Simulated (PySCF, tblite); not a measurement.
# C5H6O2: protonation, NMR shifts, electronic excitations, part 3 of 4

tblite 0.8.0 and PySCF 2.14.0. Atoms count from 0.

## 17. Protonation: PBE0-D3(BJ)/def2-TZVP

This step combines the energies above: geometries from GFN2-xTB, zero-point and thermal terms from GFN2-xTB.

Job settings and geometry (Å):

```
{"job": {"kind": "pa", "level": {"xc": "PBE0", "basis": "def2-TZVP", "d3": "d3bj", "solvents": ["water"]}}, "charge": 0, "multiplicity": 1}
O      1.993961     1.242476    -0.616368
C      1.389905     0.205970    -0.480720
O      1.843681    -0.963874    -0.978649
C      0.141457     0.050738     0.231913
C     -0.812564    -1.105663     0.356705
C     -1.295230     0.176321    -0.223296
C     -0.772242     1.085897     0.829860
H      2.687077    -0.815147    -1.432443
H     -1.134873    -1.379039     1.354574
H     -0.673437    -1.947175    -0.309091
H     -1.691426     0.394315    -1.192527
H     -0.594597     2.121109     0.570229
H     -1.090488     0.935046     1.854356
```

Output (the driver's rows laid out field by field):

```text
protonation site by site, PBE0-D3(BJ)/def2-TZVP // GFN2-xTB

row 1
  formula                 C5H7O2
  charge                  1
  multiplicity            1
  smiles                  OC(=[OH+])[C@]12C[C@H]1C2
  kept                    yes
  pieces                  1
  point_group             C1
  atom                    0
  element                 O
  electronic              875.44
  enthalpy                853.46
  free_energy             821.79
  solution                water 1040.35
  share_gas               1.0
  share_solution          water 0.9998

row 2
  formula                 C5H7O2
  charge                  1
  multiplicity            1
  kept                    no
  pieces                  1
  point_group             C1
  atom                    1
  element                 C
  triplet_less_singlet_ev 2.3614
  bonds                   0 1; 1 2; 1 3; 2 7; 3 4; 3 5; 3 6; 3 13; 4 5; 4 8; 4 9; 5 6; 5 10; 6 11; 6 12
  electronic              830.31
  enthalpy                811.06
  free_energy             780.89
  solution                water 1018.78
  share_gas               6.833e-08
  share_solution          water 0.0001664
```

Wall time 3.6 min (1 thread of Arm Neoverse N1, shared host); peak memory 0.81 GiB.

Energy given off on adding a proton (kJ/mol, gas phase, 298 K for the thermal columns):

| site | product | electronic | enthalpy | free energy |
| --- | --- | --- | --- | --- |
| O0 | OC(=[OH+])[C@]12C[C@H]1C2 | 875.4 | 853.5 | 821.8 |
| C1 | C5H7O2 (rearranged) | 830.3 | 811.1 | 780.9 |

Free energies in a continuum (kJ/mol, same sign; the bare proton is left unsolvated, so these are no solution acidities or basicities): water: O0 1040.3, C1 1018.8.

## 18. NMR shifts: GIAO PBE0/pcSseg-1

The job, as its differences from that of step 17:

```diff
@@ -1,2 +1,2 @@
-{"job": {"kind": "pa", "level": {"xc": "PBE0", "basis": "def2-TZVP", "d3": "d3bj", "solvents": ["water"]}}, "charge": 0, "multiplicity": 1}
+{"job": {"kind": "nmr", "xc": "PBE0", "basis": "pcSseg-1", "pop": false}, "charge": 0, "multiplicity": 1}
 O      1.993961     1.242476    -0.616368
```

With the program's defaults for keys left out, this is: GIAO PBE0/pcSseg-1 NMR shielding, non-relativistic, gas phase.

The program printed:

```text
coarse grid: 11328 points
cycle   1  E = -343.8955144031  dE =  1.506e+00  |g| = 9.116e-01  |ddm| = 3.342e+00
cycle   2  E = -343.5701832931  dE =  3.253e-01  |g| = 1.612e+00  |ddm| = 1.967e+00
cycle   3  E = -344.0350834597  dE = -4.649e-01  |g| = 2.921e-01  |ddm| = 1.461e+00
cycle   4  E = -344.0505744751  dE = -1.549e-02  |g| = 7.231e-02  |ddm| = 2.429e-01
cycle   5  E = -344.0513746575  dE = -8.002e-04  |g| = 2.046e-02  |ddm| = 5.274e-02
cycle   6  E = -344.0514658764  dE = -9.122e-05  |g| = 5.741e-03  |ddm| = 2.274e-02
cycle   7  E = -344.0514724933  dE = -6.617e-06  |g| = 1.606e-03  |ddm| = 5.600e-03
final grid: 110688 points
cycle   8  E = -344.1127122801  dE = -2.439e-05  |g| = 1.275e-02  |ddm| = 3.307e-02
cycle   9  E = -344.1126545351  dE =  5.775e-05  |g| = 2.163e-02  |ddm| = 2.604e-02
cycle  10  E = -344.1127431392  dE = -8.860e-05  |g| = 2.860e-03  |ddm| = 1.720e-02
cycle  11  E = -344.1127446737  dE = -1.535e-06  |g| = 3.052e-04  |ddm| = 1.961e-03
cycle  12  E = -344.1127446859  dE = -1.220e-08  |g| = 1.552e-04  |ddm| = 2.913e-04
cycle  13  E = -344.1127446908  dE = -4.901e-09  |g| = 2.843e-05  |ddm| = 1.340e-04
cycle  14  E = -344.1127446910  dE = -1.685e-10  |g| = 1.002e-05  |ddm| = 4.468e-05
converged SCF energy = -344.1127446910

GIAO shielding tensors (ppm)
atom      isotropic    diamagn.    paramagn.     s11        s22        s33       span
  0 O      -92.136     402.384    -494.520   -347.637   -204.596    275.823    623.460
  1 C        9.933     246.314    -236.381    -94.784     48.878     75.704    170.488
  2 O      128.823     391.842    -263.019    -20.703    142.386    264.787    285.490
  3 C      178.138     251.743     -73.605    134.807    187.447    212.160     77.352
  4 C      150.076     252.116    -102.040    132.770    147.220    170.239     37.469
  5 C      164.281     254.791     -90.510    134.863    174.117    183.861     48.998
  6 C      150.323     252.587    -102.264    134.344    147.325    169.301     34.957
  7 H       25.769      29.989      -4.220     19.647     22.737     34.921     15.274
  8 H       30.776      29.851       0.925     25.331     27.628     39.368     14.038
  9 H       29.671      30.872      -1.201     24.300     26.246     38.467     14.166
 10 H       29.206      32.135      -2.929     24.383     26.376     36.858     12.474
 11 H       29.628      30.915      -1.286     24.379     25.730     38.775     14.395
 12 H       30.815      29.994       0.821     25.341     27.643     39.461     14.121
```

Wall time 21 s (1 thread of Arm Neoverse N1, shared host); peak memory 0.84 GiB.

The references, computed at this level on geometries of the same kind, shield at (ppm): $^{1}$H TMS 31.72, $^{13}$C TMS 186.9, $^{17}$O H2O 336.1. Their shielding less the atom's gives the shift. The references are single molecules in the gas phase, so shifts against H2O, NH3, PH3, H3PO4 or CFCl3 are not on the usual liquid scales and can be off by tens of ppm. Atoms listed in one row are averaged.

| atoms | environment | σ (ppm) | δ (ppm) | δ scaled to CDCl3 |
| --- | --- | --- | --- | --- |
| C1 | carboxylic acid carbon | 9.9 | 177.0 | 170.8 |
| C4, C6 | three-membered-ring carbon | 150.2 | 36.7 | 33.9 |
| C5 | three-membered-ring carbon | 164.3 | 22.6 | 20.2 |
| C3 | three-membered-ring carbon | 178.1 | 8.8 | 6.7 |
| H7 | hydrogen on an acid hydroxyl oxygen | 25.77 | 5.95 | – |
| H10 | hydrogen on a three-membered-ring carbon | 29.21 | 2.51 | 2.47 |
| H9, H11 | hydrogen on a three-membered-ring carbon | 29.65 | 2.07 | 2.05 |
| H8, H12 | hydrogen on a three-membered-ring carbon | 30.80 | 0.92 | 0.97 |
| O0 | carbonyl oxygen | -92.1 | 428.2 | – |
| O2 | acid hydroxyl oxygen | 128.8 | 207.3 | – |

The scaled column applies a straight-line fit of computed shieldings to shifts measured in CDCl3 (root-mean-square error 0.16 ppm for H, 1.9 ppm for C).

Ring of atoms C3, C4, C5: NICS(0) -46.9, NICS(1) -10.5, NICS(1)zz -20.7 ppm (means of both faces; NICS(1) differs between them: -13.1 and -8.0).

In rings of three or four atoms NICS is ruled by the nearby σ bonds, so it says little on aromaticity.

Ring of atoms C3, C5, C6: NICS(0) -47.2, NICS(1) -10.5, NICS(1)zz -20.5 ppm (means of both faces; NICS(1) differs between them: -13.0 and -8.0).

In rings of three or four atoms NICS is ruled by the nearby σ bonds, so it says little on aromaticity.

## 19. Electronic excitations: TDDFT PBE0/def2-SVPD

The job, as its differences from that of step 18:

```diff
@@ -1,2 +1,2 @@
-{"job": {"kind": "nmr", "xc": "PBE0", "basis": "pcSseg-1", "pop": false}, "charge": 0, "multiplicity": 1}
+{"job": {"kind": "uv", "xc": "PBE0", "basis": "def2-SVPD", "nstates": 6, "ntriplets": 0}, "charge": 0, "multiplicity": 1}
 O      1.993961     1.242476    -0.616368
```

Method: TDDFT PBE0/def2-SVPD, vertical, gas phase, core orbitals frozen in the response.

The program printed:

```text
coarse grid: 11328 points
cycle   1  E = -343.7127986495  dE =  1.442e+00  |g| = 8.704e-01  |ddm| = 6.031e+00
cycle   2  E = -343.3796097800  dE =  3.332e-01  |g| = 1.583e+00  |ddm| = 3.476e+00
cycle   3  E = -343.8477837442  dE = -4.682e-01  |g| = 2.725e-01  |ddm| = 2.603e+00
cycle   4  E = -343.8617928420  dE = -1.401e-02  |g| = 7.177e-02  |ddm| = 4.161e-01
cycle   5  E = -343.8626533045  dE = -8.605e-04  |g| = 1.970e-02  |ddm| = 9.846e-02
cycle   6  E = -343.8627423908  dE = -8.909e-05  |g| = 5.052e-03  |ddm| = 4.699e-02
cycle   7  E = -343.8627478654  dE = -5.475e-06  |g| = 1.280e-03  |ddm| = 1.330e-02
final grid: 110688 points
cycle   8  E = -343.9226492111  dE = -2.658e-05  |g| = 1.180e-02  |ddm| = 1.437e-01
cycle   9  E = -343.9225971838  dE =  5.203e-05  |g| = 2.005e-02  |ddm| = 4.644e-02
cycle  10  E = -343.9226773441  dE = -8.016e-05  |g| = 2.636e-03  |ddm| = 2.908e-02
cycle  11  E = -343.9226787210  dE = -1.377e-06  |g| = 3.175e-04  |ddm| = 3.635e-03
cycle  12  E = -343.9226787367  dE = -1.570e-08  |g| = 1.435e-04  |ddm| = 6.663e-04
cycle  13  E = -343.9226787410  dE = -4.325e-09  |g| = 2.864e-05  |ddm| = 2.925e-04
cycle  14  E = -343.9226787412  dE = -1.801e-10  |g| = 9.770e-06  |ddm| = 1.021e-04
converged SCF energy = -343.9226787412

Static polarisability (au): isotropic 62.914, principal 49.236 64.579 74.928

Singlet excitations
state   eV       nm        f      main configurations
  1   5.6319    220.1   0.00028   H-1->L 0.95
  2   6.4650    191.8   0.31741   H->L 0.94
  3   7.1444    173.5   0.00391   H->L+1 0.94
  4   7.3672    168.3   0.01295   H-1->L+1 0.87
  5   7.6247    162.6   0.01433   H->L+2 0.94
  6   7.7695    159.6   0.00303   H-3->L 0.75, H-2->L 0.17
```

Run time: 35 s. Hardware: 1 thread of Arm Neoverse N1, shared host; peak memory 0.86 GiB.

Frontier orbitals and where they lie:

| orbital | eV | atoms |
| --- | --- | --- |
| HOMO−3 | -9.63 | C6 28 %, C3 20 %, C5 18 % |
| HOMO−2 | -9.36 | O2 43 %, O0 34 %, C1 11 % |
| HOMO−1 | -8.08 | O0 65 %, O2 11 %, C1 8 % |
| HOMO | -7.64 | C3 27 %, C5 25 %, O0 10 % |
| LUMO | -0.35 | C1 30 %, O0 22 %, C5 16 % |
| LUMO+1 | 0.52 | O2 34 %, H7 17 %, C1 17 % |
| LUMO+2 | 1.09 | C5 15 %, C6 15 %, H12 10 % |

With each of the 6 states as a Gaussian band of 0.4 eV half-width at 1/e, the curve within the window shown has maxima at 192 nm (ε 13,000), 166 nm (ε 1,200) L/(mol cm). Beyond the last state computed it falls off for lack of states. The curve at chosen wavelengths:

```
 nm  ε (L/mol/cm)
154           263
158           639
161           934
165          1152
169          1144
172          1197
176          1943
180          4172
183          6833
187         10603
191         12751
194         12550
198         10211
202          6878
206          3922
209          2337
213          1047
217           422
220           203
224            75
228            29
231            15
235             7
239             4
242             3
246             1
```

Ground-state properties from the same run:

| property | computed |
| --- | --- |
| dipole moment (D) | 2.12 |
| polarisability (Å³) | 9.32 |
| HOMO–LUMO gap (eV) | 7.29 |
| −ε(HOMO) (eV) | 7.64 |

## 20. NMR shifts (C₅H₇O₂+, OC(=[OH+])[C@]12C[C@H]1C2, multiplicity 1): GIAO PBE0/pcSseg-1

Job settings and geometry (Å):

```
{"job": {"kind": "nmr", "xc": "PBE0", "basis": "pcSseg-1", "pop": false}, "charge": 1, "multiplicity": 1}
O      2.166142     1.153594    -0.435046
C      1.388633     0.102490    -0.442678
O      1.848011    -0.950409    -1.034754
C      0.169351     0.034351     0.231636
C     -0.842581    -1.108116     0.327320
C     -1.316609     0.181150    -0.188562
C     -0.746216     1.090425     0.825205
H      2.741588    -0.830348    -1.409380
H     -1.096199    -1.397032     1.339705
H     -0.764304    -1.940078    -0.360013
H     -1.686285     0.417406    -1.168554
H     -0.619974     2.132858     0.557561
H     -1.013010     0.942791     1.864875
H      1.837005     1.938469     0.031840
```

With the program's defaults for keys left out, this is: GIAO PBE0/pcSseg-1 NMR shielding, non-relativistic, gas phase.

The program printed:

```text
coarse grid: 11944 points
cycle   1  E = -344.2715444654  dE =  1.805e+00  |g| = 7.540e-01  |ddm| = 3.424e+00
cycle   2  E = -344.1501994400  dE =  1.213e-01  |g| = 1.130e+00  |ddm| = 1.312e+00
cycle   3  E = -344.3780379509  dE = -2.278e-01  |g| = 8.090e-02  |ddm| = 7.767e-01
cycle   4  E = -344.3789945378  dE = -9.566e-04  |g| = 4.762e-02  |ddm| = 1.092e-01
cycle   5  E = -344.3795107890  dE = -5.163e-04  |g| = 7.827e-03  |ddm| = 4.961e-02
cycle   6  E = -344.3795220484  dE = -1.126e-05  |g| = 3.377e-03  |ddm| = 9.934e-03
cycle   7  E = -344.3795246062  dE = -2.558e-06  |g| = 8.156e-04  |ddm| = 3.579e-03
final grid: 116064 points
cycle   8  E = -344.4394756422  dE = -3.180e-05  |g| = 1.172e-02  |ddm| = 3.555e-02
cycle   9  E = -344.4394357990  dE =  3.984e-05  |g| = 1.817e-02  |ddm| = 2.148e-02
cycle  10  E = -344.4395043774  dE = -6.858e-05  |g| = 1.272e-03  |ddm| = 1.367e-02
cycle  11  E = -344.4395047356  dE = -3.582e-07  |g| = 2.265e-04  |ddm| = 1.228e-03
cycle  12  E = -344.4395047418  dE = -6.261e-09  |g| = 1.507e-04  |ddm| = 2.898e-04
cycle  13  E = -344.4395047468  dE = -5.010e-09  |g| = 2.347e-05  |ddm| = 1.447e-04
cycle  14  E = -344.4395047470  dE = -1.174e-10  |g| = 7.442e-06  |ddm| = 3.273e-05
converged SCF energy = -344.4395047470

GIAO shielding tensors (ppm)
atom      isotropic    diamagn.    paramagn.     s11        s22        s33       span
  0 O      110.286     388.221    -277.935    -65.340    159.517    236.682    302.022
  1 C      -11.699     250.381    -262.080   -120.926     -0.006     85.836    206.762
  2 O      129.014     390.643    -261.629     -4.208    150.010    241.239    245.447
  3 C      170.746     258.495     -87.749    132.981    161.751    217.508     84.527
  4 C      136.148     251.502    -115.355    107.700    143.430    157.313     49.613
  5 C      119.732     253.159    -133.427     75.974    109.875    173.349     97.375
  6 C      143.149     253.638    -110.489    123.744    146.283    159.419     35.675
  7 H       23.219      27.077      -3.858     17.861     19.524     32.272     14.410
  8 H       28.855      28.555       0.300     23.766     25.710     37.088     13.323
  9 H       28.359      29.875      -1.515     23.384     25.131     36.564     13.180
 10 H       26.591      30.581      -3.990     23.294     24.226     32.253      8.959
 11 H       28.984      31.099      -2.114     24.284     25.488     37.181     12.897
 12 H       29.109      28.904       0.205     23.775     25.830     37.722     13.947
 13 H       22.852      31.310      -8.458     16.991     22.399     29.167     12.176
```

Wall time 23 s (1 thread of Arm Neoverse N1, shared host); peak memory 0.87 GiB.

Shifts follow as δ = σ(reference) − σ, with reference shieldings (ppm) from runs at the same level and on the same kind of geometry: $^{1}$H TMS 31.72, $^{13}$C TMS 186.9, $^{17}$O H2O 336.1. The references are single molecules in the gas phase, so shifts against H2O, NH3, PH3, H3PO4 or CFCl3 are not on the usual liquid scales and can be off by tens of ppm. Atoms listed in one row are averaged.

| atoms | environment | σ (ppm) | δ (ppm) |
| --- | --- | --- | --- |
| C1 | carbon bonded to C, 2 O | -11.7 | 198.6 |
| C5 | carbon bonded to 3 C, H | 119.7 | 67.2 |
| C4, C6 | carbon bonded to 2 C, 2 H | 139.6 | 47.3 |
| C3 | carbon bonded to 4 C | 170.7 | 16.2 |
| H13 | hydrogen on an oxygen bonded to C | 22.85 | 8.86 |
| H7 | hydrogen on an oxygen bonded to C | 23.22 | 8.50 |
| H10 | hydrogen on a carbon bonded to 3 C | 26.59 | 5.13 |
| H9, H11 | hydrogen on a carbon bonded to 2 C | 28.67 | 3.05 |
| H8, H12 | hydrogen on a carbon bonded to 2 C | 28.98 | 2.74 |
| O0 | oxygen bonded to C, H | 110.3 | 225.8 |
| O2 | oxygen bonded to C, H | 129.0 | 207.1 |

Ring of atoms C3, C4, C5: NICS(0) -45.8, NICS(1) -9.4, NICS(1)zz -18.5 ppm (means of both faces).

In rings of three or four atoms NICS is ruled by the nearby σ bonds, so it says little on aromaticity.

Ring of atoms C3, C5, C6: NICS(0) -45.2, NICS(1) -9.6, NICS(1)zz -18.5 ppm (means of both faces).

In rings of three or four atoms NICS is ruled by the nearby σ bonds, so it says little on aromaticity.

## 21. Electronic excitations (C5H7O2+, OC(=[OH+])[C@]12C[C@H]1C2, multiplicity 1): TDDFT PBE0/def2-SVPD

The job, as its differences from that of step 20:

```diff
@@ -1,2 +1,2 @@
-{"job": {"kind": "nmr", "xc": "PBE0", "basis": "pcSseg-1", "pop": false}, "charge": 1, "multiplicity": 1}
+{"job": {"kind": "uv", "xc": "PBE0", "basis": "def2-SVPD", "nstates": 6, "ntriplets": 0}, "charge": 1, "multiplicity": 1}
 O      2.166142     1.153594    -0.435046
```

With the program's defaults for keys left out, this is: TDDFT PBE0/def2-SVPD, vertical, gas phase, core orbitals frozen in the response.

The program printed:

```text
coarse grid: 11944 points
cycle   1  E = -344.0915692282  dE =  1.738e+00  |g| = 7.207e-01  |ddm| = 6.421e+00
cycle   2  E = -343.9749436414  dE =  1.166e-01  |g| = 1.083e+00  |ddm| = 3.289e+00
cycle   3  E = -344.1937827901  dE = -2.188e-01  |g| = 7.812e-02  |ddm| = 2.142e+00
cycle   4  E = -344.1946979283  dE = -9.151e-04  |g| = 4.555e-02  |ddm| = 2.499e-01
cycle   5  E = -344.1951807163  dE = -4.828e-04  |g| = 7.736e-03  |ddm| = 1.154e-01
cycle   6  E = -344.1951923943  dE = -1.168e-05  |g| = 3.377e-03  |ddm| = 2.681e-02
cycle   7  E = -344.1951951106  dE = -2.716e-06  |g| = 7.471e-04  |ddm| = 9.304e-03
final grid: 116064 points
cycle   8  E = -344.2539018477  dE = -3.537e-05  |g| = 1.092e-02  |ddm| = 1.535e-01
cycle   9  E = -344.2538650367  dE =  3.681e-05  |g| = 1.697e-02  |ddm| = 5.059e-02
cycle  10  E = -344.2539283588  dE = -6.332e-05  |g| = 1.241e-03  |ddm| = 3.342e-02
cycle  11  E = -344.2539287174  dE = -3.586e-07  |g| = 2.342e-04  |ddm| = 2.953e-03
cycle  12  E = -344.2539287252  dE = -7.767e-09  |g| = 1.481e-04  |ddm| = 7.956e-04
cycle  13  E = -344.2539287302  dE = -5.049e-09  |g| = 2.392e-05  |ddm| = 3.721e-04
cycle  14  E = -344.2539287303  dE = -1.315e-10  |g| = 6.799e-06  |ddm| = 8.466e-05
converged SCF energy = -344.2539287303

Static polarisability (au): isotropic 61.412, principal 44.297 60.445 79.493

Singlet excitations
state   eV       nm        f      main configurations
  1   5.4928    225.7   0.34301   H->L 0.97
  2   6.4155    193.3   0.01405   H-1->L 0.99
  3   6.9637    178.0   0.00681   H-2->L 0.98
  4   7.4257    167.0   0.00626   H->L+1 0.85, H-3->L 0.13
  5   7.4452    166.5   0.00442   H-3->L 0.84, H->L+1 0.13
  6   8.2061    151.1   0.00288   H->L+2 0.96
```

It took 38 s on 1 thread of Arm Neoverse N1, shared host; peak memory 0.87 GiB.

The orbitals next to the gap, with their largest atomic shares:

| orbital | eV | atoms |
| --- | --- | --- |
| HOMO−3 | -15.70 | C6 26 %, C4 25 %, H9 14 % |
| HOMO−2 | -15.33 | C5 26 %, C6 21 %, C3 16 % |
| HOMO−1 | -14.78 | C4 28 %, C5 21 %, C3 20 % |
| HOMO | -12.85 | C3 30 %, C5 18 %, C4 9 % |
| LUMO | -6.82 | C1 34 %, C5 18 %, O2 14 % |
| LUMO+1 | -4.25 | O0 26 %, H13 21 %, C1 15 % |
| LUMO+2 | -3.50 | O2 28 %, H7 23 %, O0 21 % |

With each of the 6 states as a Gaussian band of 0.4 eV half-width at 1/e, the curve within the window shown has maxima at 226 nm (ε 14,000), 170 nm (ε 530) L/(mol cm). Beyond the last state computed it falls off for lack of states. The curve at chosen wavelengths:

nm, ε (L/mol/cm) and a bar:
```
      146         67 
      150        118 
      155        146 
      159        226 
      163        382 #
      167        505 #
      172        518 #
      176        482 #
      180        473 #
      185        533 #
      189        609 #
      193        672 #
      197        776 ##
      202       1336 ###
      206       2575 #####
      210       4776 ##########
      214       7748 #################
      219      11491 #########################
      223      13439 #############################
      227      13836 ##############################
      232      12220 ##########################
      236       9867 #####################
      240       7276 ################
      244       4946 ###########
      249       2756 ######
      253       1605 ###
```

Ground-state properties from the same run:

| property | computed |
| --- | --- |
| polarisability (Å³) | 9.10 |
| HOMO–LUMO gap (eV) | 6.03 |
| −ε(HOMO) (eV) | 12.85 |

[end of part 3 of 4]
